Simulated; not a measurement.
# Te8Mo3W: a closer look at a trial structure, part 2 of 3

This session takes a relaxed cell of Te8Mo3W and sets out to compute bands, density of states and charges, tighten the relaxation and test it by its phonons.

DFT PBE, scalar-relativistic, plane waves, PAW. Earlier steps stand in the parts before.

## Step 3: Relaxing to 0.001 eV/Å, on the response runs' mesh and smearing

input.yaml reads:

```yaml
crystal:
  lattice:
    - [3.5572153784, 0.0, 0.0]
    - [-1.7786076892, 3.0806388844, 0.0]
    - [0.0, 0.0, 30.773782801]
  atoms:
    - { symbol: Te, position: [0.3333333333, 0.6666666667, 0.1915220673] }
    - { symbol: Te, position: [0.3333333333, 0.6666666667, 0.6909882806] }
    - { symbol: Te, position: [0.6666666667, 0.3333333333, 0.9410176345] }
    - { symbol: Te, position: [0.6666666667, 0.3333333333, 0.4412539295] }
    - { symbol: Te, position: [0.3333333333, 0.6666666667, 0.3090117194] }
    - { symbol: Te, position: [0.3333333333, 0.6666666667, 0.8084779327] }
    - { symbol: Te, position: [0.6666666667, 0.3333333333, 0.0589823655] }
    - { symbol: Te, position: [0.6666666667, 0.3333333333, 0.5587460705] }
    - { symbol: Mo, position: [0.3333333333, 0.6666666667, 0.5] }
    - { symbol: Mo, position: [0.6666666667, 0.3333333333, 0.2502650249] }
    - { symbol: Mo, position: [0.6666666667, 0.3333333333, 0.7497349751] }
    - { symbol: W, position: [0.3333333333, 0.6666666667, 0.0] }
basis:
  ecutwfc: 420
kpoints:
  mp_grid: { grid: [12, 12, 1] }
hamiltonian:
  xc: pbe
scf:
  occupations: { method: fixed }
output:
  forces: true
  stress: true
  eigenvalues: true
relax:
  adjacent_minimum: "off"
  f_tol: 0.001
  max_steps: 60
  cell: { stress_tol: 0.01 }
```

Started as:

```console
dft run input.yaml --threads 4 --pin off --max-ram 8192MiB --backend cpu --events-out ev --progress --plain --runs-dir out
```

The program printed:

```text
Warning: RAYON_NUM_THREADS=4 ignored (pool sized by the plan → 4); use --threads N
Engine: dft, x86_64-unknown-linux-gnu
Pseudopotentials: kind: paw
Pseudopotential: Te, paw, valence charge 16, recommended cutoff 420 eV (normal), Te.paw
Pseudopotential: Mo, paw, valence charge 14, recommended cutoff 420 eV (normal), Mo.paw
Pseudopotential: W, paw, valence charge 14, recommended cutoff 420 eV (normal), W.paw
Functional definition: PBE
  parameter kappa = 0.804
  parameter beta = 0.06672455060314922
  exchange = pbe_x(kappa = kappa, mu = beta*pi^2/3)
  correlation = pbe_c(beta = beta)
Crystal: 12 atoms, lattice volume = 337.234 Å³
Basis set: ecut = 420 eV, 6529 PW (Γ), exchange–correlation on 48×48×432 points (8 copies of the dense FFT grid, shifted against one another)
Bands: 111, of which v1, the nominal top of the filled ones, is band 92 counted from 1 (91 counted from 0)
Symmetry: 12 space group operations
Space group: P-6m2 (ITA 187), of the structure as read, at distance tolerance 7.0e-5 Å
k-points: 19 of 144 (time reversal used)
Non-local potential: Te, projectors of the file, l = 0: 2, l = 1: 2, l = 2: 2, l = 3: 2
Non-local potential: Mo, projectors of the file, l = 0: 3, l = 1: 2, l = 2: 2, l = 3: 1
Non-local potential: W, projectors of the file, l = 0: 3, l = 1: 2, l = 2: 2, l = 3: 1
PAW form: soft (Blöchl's): semilocal exchange-correlation on the pseudo side does not see the compensation charge
PAW one-centre angular grid: Te, 590 points (default); XC on 64 Gauss nodes
PAW one-centre angular grid: Mo, 590 points (default); XC on 64 Gauss nodes
PAW one-centre angular grid: W, 590 points (default); XC on 64 Gauss nodes
Initial density: superposition of atomic densities (neutral atoms: chi_scale 0, normalization atom), corrected by the library's trained network
Initial wavefunctions: pseudopotential atomic-orbital guess
Functional: x = pbe(κ = 0.804, μ = 0.2195149727645171), c = pbe(β = 0.06672455060314922)
SCF iter   1: F=—  HF=-81095.152330 eV  |F-HF|=—  |Δ(HF+E_count)|=         —  Δρ=4.31e-3  dr2=4.84e-2  ethr=1.77e-3  ⟨swp⟩=5.1  Hψ=7359  notcnv=0  defer=270
preconditioner: auto → Resta (q_TF=auto, 2.466 Å⁻¹)  ε∞=6.7  [insulator: Δε(μ)=1.004 eV  Ē_g=7.201 eV  n_scr=102 (ndim 8)  ℏωp=17.2 eV  f_vac=0.118  ε∞_Penn≈6.7]
SCF iter   2: F=—  HF=-81095.164608 eV  |F-HF|=—  |Δ(HF+E_count)|=   1.23e-2  Δρ=2.49e-3  dr2=1.40e-2  ethr=2.63e-5  ⟨swp⟩=2.0  Hψ=2951  notcnv=0  defer=321
SCF iter   3: F=—  HF=-81095.170222 eV  |F-HF|=—  |Δ(HF+E_count)|=   5.61e-3  Δρ=1.19e-3  dr2=9.17e-3  ethr=7.58e-6  ⟨swp⟩=2.2  Hψ=2500  notcnv=0  defer=321
SCF iter   4: F=—  HF=-81095.170327 eV  |F-HF|=—  |Δ(HF+E_count)|=   1.05e-4  Δρ=2.81e-4  dr2=1.12e-3  ethr=4.99e-6  ⟨swp⟩=2.1  Hψ=2435  notcnv=0  defer=323
SCF iter   5: F=—  HF=-81095.170227 eV  |F-HF|=—  |Δ(HF+E_count)|=   1.00e-4  Δρ=1.72e-4  dr2=2.57e-4  ethr=6.08e-7  ⟨swp⟩=2.0  Hψ=2427  notcnv=0  defer=287
SCF iter   6: F=—  HF=-81095.170228 eV  |F-HF|=—  |Δ(HF+E_count)|=   1.36e-6  Δρ=6.50e-5  dr2=4.34e-5  ethr=1.40e-7  ⟨swp⟩=2.0  Hψ=2570  notcnv=0  defer=254
SCF iter   7: F=—  HF=-81095.170501 eV  |F-HF|=—  |Δ(HF+E_count)|=   2.74e-4  Δρ=2.56e-5  dr2=8.38e-6  ethr=2.36e-8  ⟨swp⟩=2.0  Hψ=2737  notcnv=0  defer=242
SCF iter   8: F=—  HF=-81095.170502 eV  |F-HF|=—  |Δ(HF+E_count)|=   6.97e-7  Δρ=1.34e-5  dr2=1.93e-6  ethr=4.55e-9  ⟨swp⟩=2.0  Hψ=2425  notcnv=0  defer=242
SCF iter   9: F=—  HF=-81095.170503 eV  |F-HF|=—  |Δ(HF+E_count)|=   4.92e-7  Δρ=8.56e-6  dr2=7.43e-7  ethr=1.05e-9  ⟨swp⟩=2.0  Hψ=2423  notcnv=0  defer=242
SCF iter  10: F=—  HF=-81095.170503 eV  |F-HF|=—  |Δ(HF+E_count)|=   9.49e-9  Δρ=4.82e-6  dr2=2.19e-7  ethr=4.04e-10  ⟨swp⟩=2.0  Hψ=2405  notcnv=0  defer=242
SCF iter  11: F=-81095.170503 eV  HF=-81095.170503 eV  |F-HF|=6.26e-9  |Δ(HF+E_count)|=   1.78e-8  Δρ=1.92e-6  dr2=3.10e-8  ethr=5.43e-11  ⟨swp⟩=12.4  Hψ=9741  notcnv=0
SCF 1 converged in 11 iterations: F = -81095.170503 eV  dr2 = 3.10e-8
relax step   1: F+E_penalty+E_count = -81095.17050269 eV  Δ(F+E_penalty+E_count) = +0.000e0 eV  max|allowed force component| = 1.147e-3 eV/Å  Δτ_max = 0.0000 Å  P = +0.001 GPa  Ω = 337.234 Å³  (11 SCF iters, dr2 threshold 1.00e-7 eV, accepted)
[... 15 lines left out ...]
relax step   2: F+E_penalty+E_count = -81095.17052140 eV  Δ(F+E_penalty+E_count) = -1.871e-5 eV  max|allowed force component| = 3.709e-3 eV/Å  Δτ_max = 0.0015 Å  P = -0.008 GPa  Ω = 337.149 Å³  energy of the carried Pulay correction = +1.505e-5 eV  (9 SCF iters, dr2 threshold 8.23e-11 eV, accepted)
[... 12 lines left out ...]
relax step   3: F+E_penalty+E_count = -81095.17054980 eV  Δ(F+E_penalty+E_count) = -2.840e-5 eV  max|allowed force component| = 1.798e-3 eV/Å  Δτ_max = 0.0012 Å  P = -0.006 GPa  Ω = 337.024 Å³  energy of the carried Pulay correction = +3.727e-5 eV  (8 SCF iters, dr2 threshold 8.60e-10 eV, accepted)
[... 15 lines left out ...]
relax step   4: F+E_penalty+E_count = -81095.17062233 eV  Δ(F+E_penalty+E_count) = -7.253e-5 eV  max|allowed force component| = 1.503e-3 eV/Å  Δτ_max = 0.0039 Å  P = -0.001 GPa  Ω = 336.651 Å³  energy of the carried Pulay correction = +1.035e-4 eV  (10 SCF iters, dr2 threshold 3.14e-10 eV, accepted)
[... 12 lines left out ...]
relax step   5: F+E_penalty+E_count = -81095.17063468 eV  Δ(F+E_penalty+E_count) = -1.235e-5 eV  max|allowed force component| = 8.341e-4 eV/Å  Δτ_max = 0.0004 Å  P = -0.001 GPa  Ω = 336.589 Å³  energy of the carried Pulay correction = +1.145e-4 eV  (8 SCF iters, dr2 threshold 1.41e-10 eV, accepted)
[... 11 lines left out ...]
relax step   6: F+E_penalty+E_count = -81095.17052282 eV  Δ(F+E_penalty+E_count) = +1.119e-4 eV  max|allowed force component| = 8.357e-4 eV/Å  Δτ_max = 0.0000 Å  P = -0.001 GPa  Ω = 336.589 Å³  stress off target by 3.30e-3 GPa  SCF on the basis re-selected at this cell (its energy is not comparable with the rows above)  (6 SCF iters)
basis re-selected at this cell: Δ(F+E_penalty+E_count) = +1.119e-4 eV, ΔP = +0.000 GPa vs the last step (what re-selecting the basis moved, of the pressure what is left beyond the Pulay correction that the steps carried, after the strain that the cell walked since its last selection, with what the two solves' SCF thresholds leave and, on support functions, any second-order correction that the steps lacked; it is no measure of the basis error at this ecutwfc). This SCF's stress stands 3.30e-3 GPa from its target on what of the cell is left free (relax.cell.stress_tol is 1.00e-2 GPa) and its largest allowed force component is 8.36e-4 eV/Å (relax.f_tol is 1.00e-3 eV/Å): within both
SCF converged after 6 iterations
Free energy (F): -81095.170523 eV
Harris-Foulkes:  -81095.170523 eV  (|F-HF|=1.46e-11)
Internal energy: -81095.170523 eV  (E = F + TS)
E sigma→0 (E₀):  -81095.170523 eV
Fermi energy:    10.681457 eV
--- Per-component energies (eV) ---
  E_band       = -2658.754128
  E_kinetic    = 3219.864573
  E_local      = -18360.053147  (includes V_loc(G=0)·N_el)
  E_nonlocal   = -2047.661011
  E_hartree    = 9944.953341
  E_xc         = -1811.233737
  E_vxc        = -1758.516012  (∫ρ·V_xc dr)
  E_paw        = -55469.122063  (= ΣΔE_a)
  E_vpaw       = -3602.293778  (= ΣTr[D̂ρ^β])
  E_aug_tail   = -0.001443  (compensation charges beyond the density's cutoff)
  E_ewald      = -16571.917036
  E_smearing   = -0.000000  (= −TS)
  E_closure    = 0.000000  (closes the sum)
  Σ components = -81095.170523   (vs F -81095.170523, Δ=0.00e0)
--- Forces (eV/Å), atoms counted from 1 ---
  atom   1  Te    -0.00000000     0.00000000     0.00055679
  atom   2  Te    -0.00000000     0.00000000     0.00060614
  atom   3  Te     0.00000000    -0.00000000     0.00083568
  atom   4  Te     0.00000000    -0.00000000     0.00059079
  atom   5  Te    -0.00000000     0.00000000    -0.00060614
  atom   6  Te    -0.00000000     0.00000000    -0.00055679
  atom   7  Te     0.00000000    -0.00000000    -0.00083568
  atom   8  Te    -0.00000000    -0.00000000    -0.00059079
  atom   9  Mo    -0.00000000     0.00000000     0.00000000
  atom  10  Mo     0.00000000    -0.00000000    -0.00000752
  atom  11  Mo     0.00000000    -0.00000000     0.00000752
  atom  12  W      0.00000000     0.00000000     0.00000000
  max |Σ_I F_I| component: 1.16e-17 eV/Å
--- Stress (GPa, compression-positive) ---
       -0.000218       0.000000      -0.000000
        0.000000      -0.000218       0.000000
       -0.000000       0.000000      -0.003301
  P = ⅓ Tr σ = -0.0012 GPa (-0.012 kbar)
--- Band table (eV; the first three rows and the last of 19) ---
  k-point 0: bands = ["-63.2101", "-50.1851", "-50.1851", "-50.1850", "-27.4573", "-27.4427", "-27.4427", "-26.0059", "-26.0059", "-26.0059", "-26.0059", "-26.0059", "-26.0059", "-25.9957", "-25.9957", "-25.9957", "-25.9957", "-25.9957", "-25.9957", "-25.9407", "-25.9407", "-25.9386", "-25.9386", "-25.9385", "-25.9385", "-25.9385", "-25.9385", "-25.9301", "-25.9301", "-25.9282", "-25.9282", "-25.9281", "-25.9281", "-25.9280", "-25.9280", "-25.9151", "-25.9150", "-25.9149", "-25.9065", "-25.9063", "-25.9063", "-25.8809", "-25.8809", "-25.8705", "-25.8693", "-25.8693", "-25.8618", "-24.3263", "-24.3262", "-24.3262", "-24.2024", "-24.2024", "-24.2024", "-24.2024", "-24.2023", "-24.2023", "-2.3099", "-2.0560", "-2.0273", "-1.9906", "-1.1921", "-1.1196", "-1.0942", "-1.0312", "5.0187", "5.4089", "5.5454", "5.8108", "8.1010", "8.6889", "8.7278", "8.8660", "8.8660", "8.8677", "8.8677", "8.8681", "8.8681", "8.8699", "8.8699", "9.5833", "9.6306", "9.6306", "9.6336", "9.6336", "9.6368", "9.6368", "9.7721", "9.7721", "9.8101", "10.2584", "10.3065", "10.4475", "13.5211", "13.5211", "13.5333", "13.5333", "13.5476", "13.5476", "13.7084", "13.7084", "13.7783", "13.7783", "13.8095", "13.8095", "13.8294", "13.8294", "13.9787", "13.9787", "15.4352", "16.0003", "16.2017"]
[... 3 lines left out ...]
--- Relaxed structure (5 steps of the walk, 5 accepted, 1 SCFs on fresh bases) ---
  F+E_penalty+E_count = -81095.17052282 eV   max|allowed force component| = 8.357e-4 eV/Å   (the final SCF, on the basis selected at the relaxed cell)
  cell:  # Å, volume = 336.5888 Å³
    - [3.5572961917534864, 4.1994790172045706e-33, 0.0]
    - [-1.7786480958767432, 3.0807088708441586, 0.0]
    - [0.0, 0.0, 30.713473614466352]
  atoms:
    - { symbol: Te, position: [0.33333333333333326, 0.6666666666666666, 0.19150741019857448] }
    - { symbol: Te, position: [0.33333333333333326, 0.6666666666666666, 0.6907671982850938] }
    - { symbol: Te, position: [0.6666666666666666, 0.3333333333333333, 0.9409039795771083] }
    - { symbol: Te, position: [0.6666666666666666, 0.3333333333333333, 0.4411361209015098] }
    - { symbol: Te, position: [0.33333333333333326, 0.6666666666666666, 0.3092328017149061] }
    - { symbol: Te, position: [0.33333333333333326, 0.6666666666666666, 0.8084925898014256] }
    - { symbol: Te, position: [0.6666666666666666, 0.3333333333333333, 0.05909602042289169] }
    - { symbol: Te, position: [0.6666666666666666, 0.3333333333333333, 0.5588638790984902] }
    - { symbol: Mo, position: [0.33333333333333326, 0.6666666666666666, 0.5] }
    - { symbol: Mo, position: [0.6666666666666666, 0.3333333333333333, 0.25036817479679285] }
    - { symbol: Mo, position: [0.6666666666666666, 0.3333333333333333, 0.7496318252032073] }
    - { symbol: W, position: [0.33333333333333326, 0.6666666666666666, -1.3211759415837964e-21] }
```

Wall time 3.7 min (4 threads of Intel Xeon at 2.50GHz (Skylake/Cascade Lake), shared host); peak memory 1.4 GiB.

Step by step:

| step | energy from step 1 (eV/cell) | largest force component (eV/Å) | pressure (GPa) | volume (Å³) |
| --- | --- | --- | --- | --- |
| 1 | 0.0000 | 0.0011 | 0.00 | 337.23 |
| 2 | 0.0000 | 0.0037 | -0.01 | 337.15 |
| 3 | 0.0000 | 0.0018 | -0.01 | 337.02 |
| 4 | -0.0001 | 0.0015 | 0.00 | 336.65 |
| 5 | -0.0001 | 0.0008 | 0.00 | 336.59 |
| 6 | 0.0000 | 0.0008 | 0.00 | 336.59 |

Step 1 is the start. Step 6 repeats the geometry before it on a plane-wave basis chosen anew for that cell, so its energy need not be comparable with the rows above.

|  | before | after | change |
| --- | --- | --- | --- |
| a (Å) | 3.557 | 3.557 | 0.0 % |
| b (Å) | 3.557 | 3.557 | 0.0 % |
| c (Å) | 30.774 | 30.713 | -0.2 % |
| volume (Å³/atom) | 28.10 | 28.05 | -0.2 % |
| shortest distance (Å) | 2.736 | 2.736 | 0.0 % |
| space group (0.01 Å) | P-6m2 | P-6m2 | same |

The run keeps the 12 symmetry operations of the start, so it could not have lowered the symmetry.

## Step 4: Changing settings: pseudopotentials.kind nc, pseudopotentials.accuracy standard

input.yaml reads:

```yaml
crystal:
  lattice:
    - [3.5572961918, 0.0, 0.0]
    - [-1.7786480959, 3.0807088708, 0.0]
    - [0.0, 0.0, 30.7134736145]
  atoms:
    - { symbol: Te, position: [0.3333333333, 0.6666666667, 0.1915074102] }
    - { symbol: Te, position: [0.3333333333, 0.6666666667, 0.6907671983] }
    - { symbol: Te, position: [0.6666666667, 0.3333333333, 0.9409039796] }
    - { symbol: Te, position: [0.6666666667, 0.3333333333, 0.4411361209] }
    - { symbol: Te, position: [0.3333333333, 0.6666666667, 0.3092328017] }
    - { symbol: Te, position: [0.3333333333, 0.6666666667, 0.8084925898] }
    - { symbol: Te, position: [0.6666666667, 0.3333333333, 0.0590960204] }
    - { symbol: Te, position: [0.6666666667, 0.3333333333, 0.5588638791] }
    - { symbol: Mo, position: [0.3333333333, 0.6666666667, 0.5] }
    - { symbol: Mo, position: [0.6666666667, 0.3333333333, 0.2503681748] }
    - { symbol: Mo, position: [0.6666666667, 0.3333333333, 0.7496318252] }
    - { symbol: W, position: [0.3333333333, 0.6666666667, 0.0] }
basis:
  ecutwfc: 420
kpoints:
  mp_grid: { grid: [12, 12, 1] }
hamiltonian:
  xc: pbe
  pseudopotentials: { kind: nc, accuracy: standard }
scf:
  occupations: { method: fixed }
output:
  forces: true
  eigenvalues: true
  stress: true
```

Started as:

```console
dft run input.yaml --threads 4 --pin off --max-ram 8192MiB --backend cpu --events-out ev --progress --plain --runs-dir out
```

The program printed, cut to the lines that bear on the results:

```text
Warning: basis.ecutwfc = 420 eV is below the records' recommended 1120 eV, and the density's cutoff is lower with it unless basis.ecutrho_ratio is high enough to keep the records' density cutoff: compare with a run at a higher cutoff
Warning: RAYON_NUM_THREADS=4 ignored (pool sized by the plan → 4); use --threads N
[...]
Pseudopotentials: kind: nc
Pseudopotential: Te, nc, valence charge 16, recommended cutoff 1120 eV (normal), Te.nc.paw (PseudoDojo's, or run here from an input of PseudoDojo's; its table is named by hamiltonian.pseudopotentials.accuracy)
[...]
  atom   2  Te     0.00000000    -0.00000000     0.02118572
  atom   3  Te     0.00000000     0.00000000     0.05887038
  atom   4  Te    -0.00000000     0.00000000     0.01851693
  atom   5  Te     0.00000000    -0.00000000    -0.02118572
  atom   6  Te    -0.00000000    -0.00000000    -0.01144508
  atom   7  Te     0.00000000     0.00000000    -0.05887038
  atom   8  Te    -0.00000000     0.00000000    -0.01851693
[...]
--- Stress (GPa, compression-positive) ---
       -2.784530       0.000000       0.000000
        0.000000      -2.784530       0.000000
        0.000000       0.000000      -0.748729
  P = ⅓ Tr σ = -2.1059 GPa (-21.059 kbar)
--- Band table (eV; the first three rows and the last of 19) ---
[...]
```

Run time: 36 s. Hardware: 4 threads of Intel Xeon at 2.50GHz (Skylake/Cascade Lake), shared host; peak memory 1.2 GiB.

| run | ending | energy change | pressure (GPa) | gap (eV) | force (eV/Å) | cycles | time |
| --- | --- | --- | --- | --- | --- | --- | --- |
| step 3 | converged | - | 0.0 | 0.90 | 0.00 | 52 | 3.7 min |
| variant | converged | not comparable | -2.1 | 0.90 | 0.06 | 13 | 36 s |

A change of potentials puts the total energy on another scale; the pressure goes from 0.0 to -2.1 GPa and the largest force goes from 0.00 to 0.06 eV/Å. The cutoff is far under what these potentials recommend, so these values carry a basis error that can be large.

[end of part 2 of 3]
